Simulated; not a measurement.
# Mn2B4W: the cost of one run

Program: an electronic-structure code. Level of theory: DFT PBE, scalar-relativistic, plane waves, PAW. These are calculated values, not measurements.

**1. Starting point**

The structure is hexagonal, space group P6/mmm (No. 191). The conventional cell has a = 4.955 Å, b = 4.955 Å, c = 3.696 Å, α = 90.00°, β = 90.00°, γ = 120.00°. Around Mn (site symmetry -6m2) lie 3 B at 1.43 Å. B (site symmetry mmm) has 2 Mn at 1.43 Å as nearest neighbours. B (site symmetry 6/mmm) has 2 W at 1.85 Å as nearest neighbours. W (site symmetry 6/mmm) is surrounded by 2 B at 1.85 Å.

Coordinates:

```cif
data_structure
_symmetry_space_group_name_H-M 'P6/mmm'
_symmetry_Int_Tables_number 191
_cell_length_a 4.9553
_cell_length_b 4.9553
_cell_length_c 3.6960
_cell_angle_alpha 90.000
_cell_angle_beta 90.000
_cell_angle_gamma 120.000
_cell_volume 78.60
loop_
_atom_site_label
_atom_site_type_symbol
_atom_site_symmetry_multiplicity
_atom_site_Wyckoff_symbol
_atom_site_fract_x
_atom_site_fract_y
_atom_site_fract_z
_atom_site_occupancy
Mn1 Mn 2 c 0.33333 0.66667 0.00000 1
B1 B 3 f 0.50000 0.00000 0.00000 1
B2 B 1 b 0.00000 0.00000 0.50000 1
W1 W 1 a 0.00000 0.00000 0.00000 1
```

Recipe of the guess: random cell by space group and Wyckoff sites (P6/mmm, No. 191). The dimensions are guesses.

**2. Probe: one point on a coarse mesh**

File input.yaml:

```yaml
crystal:
  lattice:
    - [4.95533253, 0.0, 0.0]
    - [-2.47766626, 4.29144385, 0.0]
    - [0.0, 0.0, 3.6959734]
  atoms:
    - { symbol: Mn, position: [0.33333333, 0.66666667, 0.0], spin: 4.0 }
    - { symbol: Mn, position: [0.66666667, 0.33333333, 0.0], spin: 4.0 }
    - { symbol: B, position: [0.5, 0.0, 0.0] }
    - { symbol: B, position: [0.0, 0.5, 0.0] }
    - { symbol: B, position: [0.5, 0.5, 0.0] }
    - { symbol: B, position: [0.0, 0.0, 0.5] }
    - { symbol: W, position: [0.0, 0.0, 0.0] }
basis:
  ecutwfc: 420
kpoints:
  mp_grid: { grid: [6, 6, 6] }
hamiltonian:
  xc: pbe
scf:
  occupations: { method: gaussian, width: 0.1 }
  lower_state_search: "off"
output:
  forces: true
  stress: true
  eigenvalues: true
  populations: true
magnetization:
  spin_polarized: true
```

Run with:

```sh
$ dft run input.yaml --threads 1 --pin off --max-ram 2560MiB --backend cpu --events-out ev --progress --plain --runs-dir out
```

**Question.** How long does this run take on 1 thread of Intel Xeon at 2.70GHz, shared host, and how much memory does it need?

About 22 s, with a peak of 0.46 GiB.
